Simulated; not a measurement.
This session for a single point from an input written key by key of ClF2In, SMILES [F][In]([F])[Cl] with the program through its Python package holds a mistake.

`input.yaml`
```yaml
crystal:
  periodic: [false, false, false]
  atoms:
    - { symbol: F, position_ang: [0.6669, 0.6172, 1.6822] }
    - { symbol: In, position_ang: [-0.1639, -0.2605, 0.0337] }
    - { symbol: F, position_ang: [0.9864, -1.6883, -0.3885] }
    - { symbol: Cl, position_ang: [-1.4339, 1.2713, -1.3477] }
basis:
  gaussian: { orbitals: def2-SVP }
hamiltonian:
  xc: r2scan
output:
  forces: true
```

Notebook, run cell by cell (the value of a cell's last expression is shown):

In [1]:
```python
import dft as az
import numpy as np
import pandas as pd
```

In [2]:
```python
session = az.Session.from_deck("input.yaml")
data = session.plan(threads=1).execute().report
```

In [3]:
```python
for key in ("converged", "energy", "reference_energy_ev", "n_frozen", "n_occupied", "n_virtual"):
    print(f"{key:22s} {data[key]}")
symbols = ["F", "In", "F", "Cl"]
field = data["mean_field"]
print("<S^2> =", round(abs(field["state"]["spin_squared"]), 4), " all-electron relativity setting:", field["relativity"])
print("passes:", field["passes"])
if "symmetry" in field:
    print("occupied orbitals by irrep:", field["symmetry"]["occupied"])

forces = np.array(data["forces_ev_ang"])
print("largest force", round(float(np.linalg.norm(forces, axis=1).max()), 4), "eV/A, rms", round(float(np.sqrt((forces ** 2).mean())), 4))
charges = data["charge_distribution"]
table = pd.DataFrame({"atom": symbols, "mulliken": charges["mulliken_charges_e"], "lowdin": charges["lowdin_charges_e"]})
print(table.round(3).to_string())
print("dipole (e A):", np.round(charges["dipole_moment_e_ang"], 4) + 0.0)
```
```text
converged              True
Traceback (most recent call last):
  File "<cell 3>", line 2, in <module>
    print(f"{key:22s} {data[key]}")
                       ~~~~^^^^^
KeyError: 'energy'
```

What is wrong, and how is it mended?

The fault: the report has no such key (the free energy stands under free_energy_ev). Mended:

```diff
--- before
+++ after
@@
 # %%
-for key in ("converged", "energy", "reference_energy_ev", "n_frozen", "n_occupied", "n_virtual"):
+for key in ("converged", "free_energy_ev", "reference_energy_ev", "n_frozen", "n_occupied", "n_virtual"):
     print(f"{key:22s} {data[key]}")
```

Notebook, run cell by cell (the value of a cell's last expression is shown):

(earlier cells as before)

```python
for key in ("converged", "free_energy_ev", "reference_energy_ev", "n_frozen", "n_occupied", "n_virtual"):
    print(f"{key:22s} {data[key]}")
symbols = ["F", "In", "F", "Cl"]
field = data["mean_field"]
print("<S^2> =", round(abs(field["state"]["spin_squared"]), 4), " all-electron relativity setting:", field["relativity"])
print("passes:", field["passes"])
if "symmetry" in field:
    print("occupied orbitals by irrep:", field["symmetry"]["occupied"])

forces = np.array(data["forces_ev_ang"])
print("largest force", round(float(np.linalg.norm(forces, axis=1).max()), 4), "eV/A, rms", round(float(np.sqrt((forces ** 2).mean())), 4))
charges = data["charge_distribution"]
table = pd.DataFrame({"atom": symbols, "mulliken": charges["mulliken_charges_e"], "lowdin": charges["lowdin_charges_e"]})
print(table.round(3).to_string())
print("dipole (e A):", np.round(charges["dipole_moment_e_ang"], 4) + 0.0)
```

    converged              True
    free_energy_ev         -23122.807088683046
    reference_energy_ev    -23122.807088683046
    n_frozen               0
    n_occupied             [28, 28]
    n_virtual              [44, 44]
    <S^2> = 0.0  all-electron relativity setting: none
    passes: {'evaluations': 16, 'products': 12}
    occupied orbitals by irrep: [{'A': 28}, {'A': 28}]
    largest force 3.3432 eV/A, rms 1.2478
      atom  mulliken  lowdin
    0    F    -0.412  -0.163
    1   In     1.048   0.147
    2    F    -0.401  -0.085
    3   Cl    -0.235   0.102
    dipole (e A): [-0.4671 -0.2672 -0.1546]

Total energies depend on the basis set; only differences at equal settings carry meaning. The geometry is a force-field or estimated start, not a minimum of this method, and the basis set is short of its limit. The Löwdin charges here are taken after orthogonalising the functions within each atom; they differ from plain Löwdin charges, and their signs can be unphysical. Finished in 2.8 s on 1 thread of Intel(R) Xeon(R) Platinum 8488C (Sapphire Rapids), with other jobs on the host, peak memory 0.23 GiB.

(Lines on the test bed's own set-up are left out of the output.)
